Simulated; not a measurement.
**Hg⁴⁺ in [Kr] 4d10 4f14 5s2 5p4 5d10: an all-electron calculation**

What are the levels of the mercury ion Hg4+, how large are its shells, and how does its energy divide?

Program: a radial shooting solver on a logarithmic mesh, Libxc functionals. Level of theory: Dirac Kohn-Sham, SOGGA, spin-unpolarised, spherical densities, finite nucleus; open shells fill j = l - 1/2 first. These are calculated values, not measurements, unless marked.

**1. Starting point**

| Property | Result |
| --- | --- |
| element | mercury (Z = 80) |
| charge | +4 |
| electrons | 76 |
| configuration | [Kr] 4d10 4f14 5s2 5p4 5d10 |
| nuclear rms radius | 5.4648 fm |

In the logs a row gives level, spin channel, occupation and eigenvalue; Etot, Ekin, Encl (electron-nucleus), Eh (Hartree) and Exc are energies, all in hartree; err is the last residual, it the number of iterations.

**2. The run**

The run's settings:

```text
Z 80
configuration [Kr] 4d10 4f14 5s2 5p4 5d10 6s0 6p0 5f0 6d0
relativity Dirac
functional sogga,pbe
spin unpolarised
j_filling energy
nucleus finite rms 5.4648 fm
c 137.035999084
```

Command:

```
$ python run_ks.py task.json out
```

The same process makes all the runs of this session.

Log:

```text
1s1/2   1   2.0000       -3051.12353900
2s1/2   1   2.0000        -542.07291937
2p1/2   1   2.0000        -520.40549064
2p3/2   1   4.0000        -448.86596912
3s1/2   1   2.0000        -130.19120172
3p1/2   1   2.0000        -120.38151388
3p3/2   1   4.0000        -104.53726288
3d3/2   1   4.0000         -88.20954394
3d5/2   1   6.0000         -84.81314630
4s1/2   1   2.0000         -30.22044559
4p1/2   1   2.0000         -26.00690276
4p3/2   1   4.0000         -22.17696928
4d3/2   1   4.0000         -15.26861362
4d5/2   1   6.0000         -14.55400000
4f5/2   1   6.0000          -5.65735024
4f7/2   1   8.0000          -5.50258109
5s1/2   1   2.0000          -6.31314094
5p1/2   1   2.0000          -4.90102603
5p3/2   1   2.0000          -4.19909435
5d3/2   1   4.0000          -2.22922588
5d5/2   1   6.0000          -2.14332954
6s1/2   1   0.0000          -1.70290362
6p1/2   1   0.0000          -1.34890298
6p3/2   1   0.0000          -1.23821676
5f5/2   1   0.0000          -0.67820717
5f7/2   1   0.0000          -0.67550718
6d3/2   1   0.0000          -0.79312511
6d5/2   1   0.0000          -0.77946628
Etot -19643.12503624159
Ekin 22643.727641830454
Encl -49396.82522170669
Eh 7475.585837041437
Exc -365.6132934067856
err 1.448605145790839e-08
it 14
```

It took 0.23 s on 1 thread of Arm Neoverse N1, shared host; peak memory 0.23 GiB.

Residual by iteration: 2.6e+01, 1.2e+01, 1.2e+00, 1.4e+00, 4.5e-02, 3.0e-02, 2.0e-02, 3.1e-03, 6.5e-06, 3.9e-06, 1.1e-05, 7.7e-07, 1.5e-08, 1.5e-08.

**3. Orbitals and density**

Sizes of the orbitals, from the radial functions (bohr):

| level | occupation | energy (eV) | <r> | outermost maximum (interpolated) | 90 % within | nodes |
| --- | --- | --- | --- | --- | --- | --- |
| 1s1/2 | 2 | -83025 | 0.01660 | 0.0102 | 0.0304 | 0 |
| 2s1/2 | 2 | -14750.6 | 0.06928 | 0.0594 | 0.109 | 1 |
| 2p1/2 | 2 | -14161.0 | 0.05693 | 0.0436 | 0.0950 | 0 |
| 2p3/2 | 4 | -12214.3 | 0.06560 | 0.0511 | 0.107 | 0 |
| 3s1/2 | 2 | -3542.7 | 0.1802 | 0.167 | 0.265 | 2 |
| 3p1/2 | 2 | -3275.7 | 0.1705 | 0.156 | 0.257 | 1 |
| 3p3/2 | 4 | -2844.6 | 0.1864 | 0.171 | 0.279 | 1 |
| 3d3/2 | 4 | -2400.3 | 0.1621 | 0.133 | 0.252 | 0 |
| 3d5/2 | 6 | -2307.9 | 0.1670 | 0.137 | 0.259 | 0 |
| 4s1/2 | 2 | -822.34 | 0.3992 | 0.376 | 0.573 | 3 |
| 4p1/2 | 2 | -707.68 | 0.4011 | 0.374 | 0.583 | 2 |
| 4p3/2 | 4 | -603.47 | 0.4353 | 0.405 | 0.631 | 2 |
| 4d3/2 | 4 | -415.48 | 0.4423 | 0.398 | 0.660 | 1 |
| 4d5/2 | 6 | -396.03 | 0.4534 | 0.407 | 0.676 | 1 |
| 5s1/2 | 2 | -171.79 | 0.8940 | 0.826 | 1.27 | 4 |
| 4f5/2 | 6 | -153.94 | 0.4776 | 0.364 | 0.763 | 0 |
| 4f7/2 | 8 | -149.73 | 0.4841 | 0.369 | 0.773 | 0 |
| 5p1/2 | 2 | -133.36 | 0.9570 | 0.868 | 1.38 | 3 |
| 5p3/2 | 2 | -114.26 | 1.045 | 0.944 | 1.51 | 3 |
| 5d3/2 | 4 | -60.660 | 1.294 | 1.10 | 1.93 | 2 |
| 5d5/2 | 6 | -58.323 | 1.331 | 1.13 | 1.98 | 2 |
| 6s1/2 | 0 | -46.338 | 2.085 | 1.91 | 2.96 | 5 |
| 6p1/2 | 0 | -36.706 | 2.360 | 2.14 | 3.36 | 4 |
| 6p3/2 | 0 | -33.694 | 2.544 | 2.33 | 3.61 | 4 |

Radial density 4πr²ρ:

| r (bohr) | 4πr²ρ (e/bohr) |
| --- | --- |
| 0.000628 | 5.600 |
| 0.000983 | 11.00 |
| 0.00154 | 20.88 |
| 0.00239 | 37.26 |
| 0.00374 | 62.14 |
| 0.00585 | 91.90 |
| 0.00916 | 113.8 |
| 0.0143 | 112.8 |
| 0.0223 | 102.9 |
| 0.0349 | 126.1 |
| 0.0546 | 148.4 |
| 0.0854 | 118.8 |
| 0.134 | 138.5 |
| 0.209 | 95.24 |
| 0.325 | 87.78 |
| 0.508 | 62.47 |
| 0.796 | 24.16 |
| 1.25 | 13.98 |
| 1.95 | 2.959 |
| 3.03 | 0.1432 |

Slater integrals of the outer shells (eV):

| integral | shells | value |
| --- | --- | --- |
| F0 | 5d5/2, 5d5/2 | 18.424 |
| F2 | 5d5/2, 5d5/2 | 9.721 |
| F4 | 5d5/2, 5d5/2 | 6.516 |
| F0 | 5d5/2, 5d3/2 | 18.681 |
| F2 | 5d5/2, 5d3/2 | 9.847 |
| F4 | 5d5/2, 5d3/2 | 6.599 |
| G0 | 5d5/2, 5d3/2 | 18.625 |
| G2 | 5d5/2, 5d3/2 | 9.833 |
| G4 | 5d5/2, 5d3/2 | 6.592 |
| F0 | 5d5/2, 5p3/2 | 20.420 |

X-ray form factor f at sin θ/λ (1/Å): 0.05: 75.37, 0.15: 70.82, 0.25: 63.82, 0.4: 53.32, 0.6: 42.82, 1: 29.12, 1.5: 19.31.

**4. Summary of results**

| quantity | value |
| --- | --- |
| total energy | -19643.1250 hartree |
| exchange-correlation share of it | 1.86 % |
| −T/E | 1.1528 |
| highest occupied level | 5d5/2, -58.323 eV |
| most extended occupied level | 5d5/2, <r> = 1.33 bohr |
| radius at density 0.001 e/bohr³ | 3.09 bohr |
| maxima of the radial density | 4 |

**Reading.** 5 principal shells are occupied and 4 maxima appear in the radial density; where shells overlap, one shows as a shoulder or not at all. −T/E is 1.153: with relativity the kinetic term as defined here no longer equals −E. This is not the tabulated ground configuration, so its levels and sizes aren't those of the ground state, and no measured value stands beside it.
